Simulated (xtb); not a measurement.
# C4H7Si (SMILES [SiH2]C1=CCC1) at GFN1-xTB

Aim: vibrational wavenumbers of C4H7Si. 

The calculation is run with xtb 6.7.1.

6 further runs of the same task are left out: 6 set aside as unsound or not needed.

**1. Starting point**

C4H7Si: 12 atoms, total charge 0, spin state doublet. SMILES: `[SiH2]C1=CCC1`. The shape was relaxed beforehand at GFN1-xTB. This is one conformer, not always the lowest.

Bond lengths: Si1–C2 1.841 Å, C2–C3 1.368 Å, C3–C4 1.501 Å, C2–C5 1.541 Å, C4–C5 1.548 Å, Si1–H6 1.463 Å, Si1–H7 1.463 Å, C3–H8 1.081 Å, C4–H9 1.093 Å, C4–H10 1.093 Å, C5–H11 1.091 Å, C5–H12 1.091 Å. Some angles: Si1–C2–C3 135.4°, Si1–C2–C5 132.6°, C3–C2–C5 91.4°, C2–C3–C4 95.4°, C3–C4–C5 86.3°, C2–C5–C4 86.8°, C2–Si1–H6 108.6°, C2–Si1–H7 108.5°, C2–C3–H8 133.9°, C4–C3–H8 130.7°.

**2. The harmonic vibrations at GFN1-xTB**

xtb.inp reads:

```
$chrg 0
$spin 1
$hess
   step=0.0002
$end
```

struc.xyz reads:

```xyz
12

Si    -1.09454300     1.70606500    -1.21311100
C     -0.22009700     0.44283800    -0.19832300
C      0.42713100     0.43983000     1.00684100
C      0.96202600    -0.95632300     0.87651400
C      0.26333000    -0.98838900    -0.50491600
H     -1.73146500     2.66861700    -0.31467100
H     -2.17348300     1.04653200    -1.94836000
H      0.52900700     1.16241600     1.80429600
H      2.05154300    -1.03777800     0.84036800
H      0.57707400    -1.67608000     1.60312800
H      0.94290000    -1.07916400    -1.35407500
H     -0.53343300    -1.72856400    -0.59769000
```

The run is started by

```sh
$ xtb struc.xyz --gfn 1 --input xtb.inp --hess > out.txt 2> xtb.err
```

The program printed:

```text
* xtb version 6.7.1
[...]
          :  # basis functions                  40          :
[...]
          :  # electrons                        27          :
[...]
          :  Hamiltonian                  GFN1-xTB          :
[...]
          :  net charge                          0          :
          :  unpaired electrons                  1          :
[...]
   *** convergence criteria satisfied after 10 iterations ***
[...]
         ::                     SUMMARY                     ::
         :::::::::::::::::::::::::::::::::::::::::::::::::::::
         :: total energy             -13.948941786005 Eh    ::
         :: gradient norm              0.000017667802 Eh/a0 ::
         :: HOMO-LUMO gap              1.841477909157 eV    ::
         ::.................................................::
         :: SCC energy               -14.136742942115 Eh    ::
         :: -> electrostatic           0.002906471499 Eh    ::
         :: repulsion energy           0.192176870844 Eh    ::
         :: dispersion energy         -0.004375714734 Eh    ::
         :: halogen bond corr.         0.000000000000 Eh    ::
         :: add. restraining           0.000000000000 Eh    ::
         :: total charge               0.000000000000 e     ::
         :::::::::::::::::::::::::::::::::::::::::::::::::::::
[...]
        14        1.0000           -0.3312759              -9.0145 (HOMO)
        15                         -0.2636026              -7.1730 (LUMO)
[...]
 projected vibrational frequencies (cm⁻¹)
eigval :       -0.00    -0.00    -0.00     0.00     0.00     0.00
Molecule has no symmetry elements
It seems to be the C1 point group
eigval :      133.18   149.20   181.58   333.13   471.45   556.28
eigval :      567.78   673.20   795.70   817.39   883.47   970.12
eigval :      977.77   986.50  1036.67  1093.84  1128.82  1174.21
eigval :     1202.12  1240.78  1426.77  1436.50  1485.63  2120.94
eigval :     2130.46  3010.13  3028.25  3029.04  3056.13  3125.52
[...]
         ::                  THERMODYNAMIC                  ::
         :::::::::::::::::::::::::::::::::::::::::::::::::::::
         :: total free energy         -13.889235826860 Eh   ::
         ::.................................................::
         :: total energy              -13.948941786017 Eh   ::
         :: zero point energy           0.089355614020 Eh   ::
         :: G(RRHO) w/o ZPVE           -0.029649654862 Eh   ::
         :: G(RRHO) contrib.            0.059705959158 Eh   ::
         :::::::::::::::::::::::::::::::::::::::::::::::::::::
[...]
          | TOTAL ENERGY              -13.948941786017 Eh   |
          | TOTAL ENTHALPY            -13.852307586753 Eh   |
          | TOTAL FREE ENERGY         -13.889235826860 Eh   |
          | GRADIENT NORM               0.000017598744 Eh/α |
[...]
```

Standard error:

```text
normal termination of xtb
```

It also wrote vibspectrum:

```text
$vibrational spectrum
#  mode     symmetry     wave number   IR intensity    selection rules
#                         cm**(-1)      (km*mol⁻¹)        IR
     1                      -0.00         0.00000          -
     2                      -0.00         0.00000          -
     3                      -0.00         0.00000          -
     4                       0.00         0.00000          -
     5                       0.00         0.00000          -
     6                       0.00         0.00000          -
     7        a            133.18         0.34820         YES
     8        a            149.20         5.55801         YES
     9        a            181.58        11.77638         YES
    10        a            333.13         0.70514         YES
    11        a            471.45        11.18991         YES
    12        a            556.28       117.61170         YES
    13        a            567.78       151.91884         YES
    14        a            673.20         4.51064         YES
    15        a            795.70         1.24388         YES
    16        a            817.39       328.49384         YES
    17        a            883.47        10.41699         YES
    18        a            970.12        13.67718         YES
    19        a            977.77        12.00998         YES
    20        a            986.50         3.17328         YES
    21        a           1036.67         4.34893         YES
    22        a           1093.84         9.30957         YES
    23        a           1128.82         0.88707         YES
    24        a           1174.21        21.21906         YES
    25        a           1202.12         1.47810         YES
    26        a           1240.78        14.10991         YES
    27        a           1426.77         3.28925         YES
    28        a           1436.50         7.43753         YES
    29        a           1485.63        77.25224         YES
    30        a           2120.94       193.36812         YES
    31        a           2130.46       468.25568         YES
    32        a           3010.13        47.54082         YES
    33        a           3028.25        26.97480         YES
    34        a           3029.04         5.34825         YES
    35        a           3056.13        22.71482         YES
    36        a           3125.52        20.90616         YES
$end
```

It took 1.9 s on 1 thread of Intel Xeon at 2.50GHz (Skylake/Cascade Lake), shared host.

**3. Summary of results**

Level: GFN1-xTB.

| quantity | value |
| --- | --- |
| total energy | -13.94894 Eh |
| dipole moment | 0.97 D |
| HOMO energy (partly filled) | -9.01 eV |
| LUMO energy | -7.17 eV |
| dispersion energy | -11.49 kJ/mol |
| lowest harmonic wavenumber | 133 cm⁻¹ |
| highest harmonic wavenumber | 3126 cm⁻¹ |
| zero-point energy | 234.6 kJ/mol |

In words: All 30 modes are real, so the shape is a minimum at this level. Mulliken charges run from -0.10 on C2 to +0.15 on Si1.
